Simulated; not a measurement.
# LaGaSi: the cost of one run

Method: DFT r²SCAN, scalar-relativistic, plane waves, PAW.

### 1 The starting structure

The structure is tetragonal, space group I4_1md (No. 109). The conventional cell has a = 4.329 Å, b = 4.329 Å, c = 14.362 Å, α = 90.00°, β = 90.00°, γ = 90.00°. Around La (site symmetry 2mm) lie 6 Si at 3.22 to 3.29 Å and 6 Ga at 3.23 to 3.28 Å. Ga (site symmetry 2mm) has 3 Si at 2.40 to 2.47 Å as nearest neighbours. Around Si (site symmetry 2mm) lie 3 Ga at 2.40 to 2.47 Å and 6 La at 3.22 to 3.29 Å.

As a file:

```cif
data_structure
_symmetry_space_group_name_H-M 'P 1'
_symmetry_Int_Tables_number 1
_cell_length_a 7.8063
_cell_length_b 7.8063
_cell_length_c 7.8063
_cell_angle_alpha 147.806
_cell_angle_beta 147.806
_cell_angle_gamma 46.171
_cell_volume 134.56
loop_
_atom_site_label
_atom_site_type_symbol
_atom_site_fract_x
_atom_site_fract_y
_atom_site_fract_z
_atom_site_occupancy
La1 La 0.37455 0.87455 0.50000 1
La2 La 0.62455 0.62455 0.00000 1
Ga1 Ga 0.79165 0.29165 0.50000 1
Ga2 Ga 0.04165 0.04165 0.00000 1
Si1 Si 0.20880 0.20880 0.00000 1
Si2 Si 0.95880 0.45880 0.50000 1
```

This cell comes from an earlier session at r²SCAN: 22.427 Å³/atom at 0.03 GPa, on a 14×14×14 mesh.

### 2 Field gradients and densities at the nuclei

Contents of input.yaml:

```yaml
crystal:
  lattice:
    - [-2.1643826888, 2.1643826888, 7.1811688535]
    - [2.1643826888, -2.1643826888, 7.1811688535]
    - [2.1643826888, 2.1643826888, -7.1811688535]
  atoms:
    - { symbol: La, position: [0.3745512603, 0.8745512603, 0.5] }
    - { symbol: La, position: [0.6245512603, 0.6245512603, 0.0] }
    - { symbol: Ga, position: [0.7916516594, 0.2916516594, 0.5] }
    - { symbol: Ga, position: [0.0416516594, 0.0416516594, 0.0] }
    - { symbol: Si, position: [0.2087970803, 0.2087970803, 0.0] }
    - { symbol: Si, position: [0.9587970803, 0.4587970803, 0.5] }
basis:
  ecutwfc: 500
  ecutrho_ratio: 4
kpoints:
  mp_grid: { grid: [14, 14, 14] }
hamiltonian:
  xc: r2scan
scf:
  occupations: { method: gaussian, width: 0.05 }
output:
  forces: true
  stress: true
  eigenvalues: true
  efg:
    contact_densities: true
    quadrupole_moments_barn: { La: 0.206, Ga: 0.107 }
```

On the command line:

```
> dft run input.yaml --threads 4 --pin off --max-ram 10240MiB --backend cpu --events-out ev --progress --plain --runs-dir out
```

Q: Estimate wall time and peak memory on 4 threads of Arm Neoverse N1, shared host.

About 2.3 min, with a peak of 1.4 GiB.
